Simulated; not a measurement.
# Er3Se: one candidate of a structure search, part 3 of 3

The task: take a trial cell of Er3Se to zero force and stress.

DFT PBE, scalar-relativistic, plane waves, PAW; 4f electrons in the core of a trivalent norm-conserving potential. The steps go on from the part before.

## (4) Variant: n_extra_bands 32

input.yaml reads:

```yaml
crystal:
  lattice:
    - [5.9563395885, 0.0, 0.0]
    - [0.0, 5.9563395885, 0.0]
    - [0.0, 0.0, 5.9563395885]
  atoms:
    - { symbol: Er, position: [0.25, 0.0, 0.5] }
    - { symbol: Er, position: [0.5, 0.75, 0.0] }
    - { symbol: Er, position: [0.75, 0.0, 0.5] }
    - { symbol: Er, position: [0.5, 0.25, 0.0] }
    - { symbol: Er, position: [0.0, 0.5, 0.75] }
    - { symbol: Er, position: [0.0, 0.5, 0.25] }
    - { symbol: Se, position: [0.0, 0.0, 0.0] }
    - { symbol: Se, position: [0.5, 0.5, 0.5] }
basis:
  ecutwfc: 770
kpoints:
  mp_grid: { grid: [6, 6, 6] }
hamiltonian:
  xc: pbe
  pseudopotentials:
    kind: paw
    paw: { Er: "pseudopotentials/pbe/nc/lanthanide_3plus/Er.nc.paw" }
scf:
  occupations: { method: gaussian, width: 0.1 }
  n_extra_bands: 32
output:
  forces: true
  eigenvalues: true
  stress: true
```

Started as:

```bash
dft run input.yaml --threads 1 --pin off --max-ram 2560MiB --backend cpu --events-out ev --progress --plain --runs-dir out
```

Output, cut to the lines that bear on the results:

```text
Warning: RAYON_NUM_THREADS=1 ignored (pool sized by the plan → 1); use --threads N
Er: read from a norm-conserving record beside PAW files; such a site has no one-centre terms, and under a hybrid no exact exchange with its core (scaled_semilocal), whatever hamiltonian.pseudopotentials.frozen_core_exchange says
scf.n_extra_bands = 32 over 49 filled bands (N_el = 98.0): the run solves 81 bands
[...]
Pseudopotentials: kind: paw
[...]
  atom   5  Er     0.00000000     0.00000000    -0.00000000
  atom   6  Er     0.00000000     0.00000000    -0.00000000
  atom   7  Se     0.00000000    -0.00000000    -0.00000000
  atom   8  Se     0.00000000    -0.00000000     0.00000000
[...]
--- Stress (GPa, compression-positive) ---
       -0.005677       0.000000       0.000000
       -0.000000      -0.005677       0.000000
        0.000000       0.000000      -0.005677
  P = ⅓ Tr σ = -0.0057 GPa (-0.057 kbar)
--- Band table (eV; the first three rows and the last of 20) ---
[...]
```

Run time: 63 s. Hardware: 1 thread of Arm Neoverse V1, shared host; peak memory 0.92 GiB.

```csv
run,ending,energy change,pressure (GPa),gap (eV),force (eV/Å),cycles,time
step 3,converged,0,0.0,0.00,0.00,-,4.7 min
variant,converged,0.0 meV/atom,0.0,0.00,0.00,9,63 s
```

Same state: the changed band count leaves the energy within 0.5 meV/atom.

## (5) Relaxation repeated from the relaxed cell

input.yaml reads:

```yaml
crystal:
  lattice:
    - [5.9563395885, 0.0, 0.0]
    - [0.0, 5.9563395885, 0.0]
    - [0.0, 0.0, 5.9563395885]
  atoms:
    - { symbol: Er, position: [0.25, 0.0, 0.5] }
    - { symbol: Er, position: [0.5, 0.75, 0.0] }
    - { symbol: Er, position: [0.75, 0.0, 0.5] }
    - { symbol: Er, position: [0.5, 0.25, 0.0] }
    - { symbol: Er, position: [0.0, 0.5, 0.75] }
    - { symbol: Er, position: [0.0, 0.5, 0.25] }
    - { symbol: Se, position: [0.0, 0.0, 0.0] }
    - { symbol: Se, position: [0.5, 0.5, 0.5] }
basis:
  ecutwfc: 770
kpoints:
  mp_grid: { grid: [6, 6, 6] }
hamiltonian:
  xc: pbe
  pseudopotentials:
    kind: paw
    paw: { Er: "pseudopotentials/pbe/nc/lanthanide_3plus/Er.nc.paw" }
scf:
  occupations: { method: gaussian, width: 0.1 }
output:
  forces: true
  stress: true
  eigenvalues: true
relax:
  adjacent_minimum: "off"
  f_tol: 0.01
  max_steps: 80
  cell: { stress_tol: 0.05 }
```

Started as:

```bash
dft run input.yaml --threads 1 --pin off --max-ram 2560MiB --backend cpu --events-out ev --progress --plain --runs-dir out
```

Output, cut to the lines that bear on the results:

```text
Warning: RAYON_NUM_THREADS=1 ignored (pool sized by the plan → 1); use --threads N
Er: read from a norm-conserving record beside PAW files; such a site has no one-centre terms, and under a hybrid no exact exchange with its core (scaled_semilocal), whatever hamiltonian.pseudopotentials.frozen_core_exchange says
[...]
Pseudopotentials: kind: paw
Pseudopotential: Er, nc, valence charge 11, recommended cutoff 761.918815 eV (normal), <dir>
[...]
  cell:  # Å, volume = 211.3189 Å³
    - [5.9563395885, 0.0, 0.0]
    - [0.0, 5.9563395885, 0.0]
    - [0.0, 0.0, 5.9563395885]
  atoms:
    - { symbol: Er, position: [0.25, 0.0, 0.5] }
    - { symbol: Er, position: [0.5, 0.75, 0.0] }
    - { symbol: Er, position: [0.75, 0.0, 0.5] }
    - { symbol: Er, position: [0.5, 0.25, 0.0] }
    - { symbol: Er, position: [0.0, 0.5, 0.75] }
    - { symbol: Er, position: [0.0, 0.5, 0.25] }
    - { symbol: Se, position: [0.0, 0.0, 0.0] }
    - { symbol: Se, position: [0.5, 0.5, 0.5] }
```

Run time: 1.9 min. Hardware: 1 thread of Arm Neoverse V1, shared host; peak memory 0.8 GiB.

Relaxation path:

| step | energy from step 1 (eV/cell) | largest force component (eV/Å) | pressure (GPa) | volume (Å³) |
| --- | --- | --- | --- | --- |
| 1 | 0.0000 | 0.0000 | -0.01 | 211.32 |
| 2 | 0.0000 | 0.0000 | -0.01 | 211.32 |

Step 1 is the start. Step 2 repeats the geometry before it on a plane-wave basis chosen anew for that cell, so its energy need not be comparable with the rows above.

|  | before | after | change |
| --- | --- | --- | --- |
| a (Å) | 5.956 | 5.956 | 0.0 % |
| b (Å) | 5.956 | 5.956 | 0.0 % |
| c (Å) | 5.956 | 5.956 | 0.0 % |
| volume (Å³/atom) | 26.41 | 26.41 | 0.0 % |
| shortest distance (Å) | 2.978 | 2.978 | 0.0 % |
| space group (0.01 Å) | Pm-3n | Pm-3n | same |

Forces and stress were held to the start's 48 operations: a distortion of lower symmetry was not tested.

## (6) Outcome

This closing draws on all 3 parts. Changes of volume or cell count from the first structure of part 1.

| quantity | value |
| --- | --- |
| symmetry at the end (tolerance 0.05 Å) | space group Pm-3n (No. 223) |
| conventional cell | a = 5.956 Å, b = 5.956 Å, c = 5.956 Å, α = 90.00°, β = 90.00°, γ = 90.00° |
| volume | 26.41 Å³/atom |
| energy over the elements | -0.38 eV/atom |
| gap on the mesh | none (metal) |

What this shows: The space group Pm-3n (No. 223) is kept, and the volume per atom shrinks by 8.3 % from the first guess. It lies below the elements, which doesn't yet make it stable: competing phases were not computed in this session. No finished test with a distortion of lower symmetry is shown, so the end may be a saddle point. Spin-orbit coupling is left out for Er. The lanthanide's 4f electrons sit in the core of its potential, so it is trivalent by construction and shows no f bands or moments.

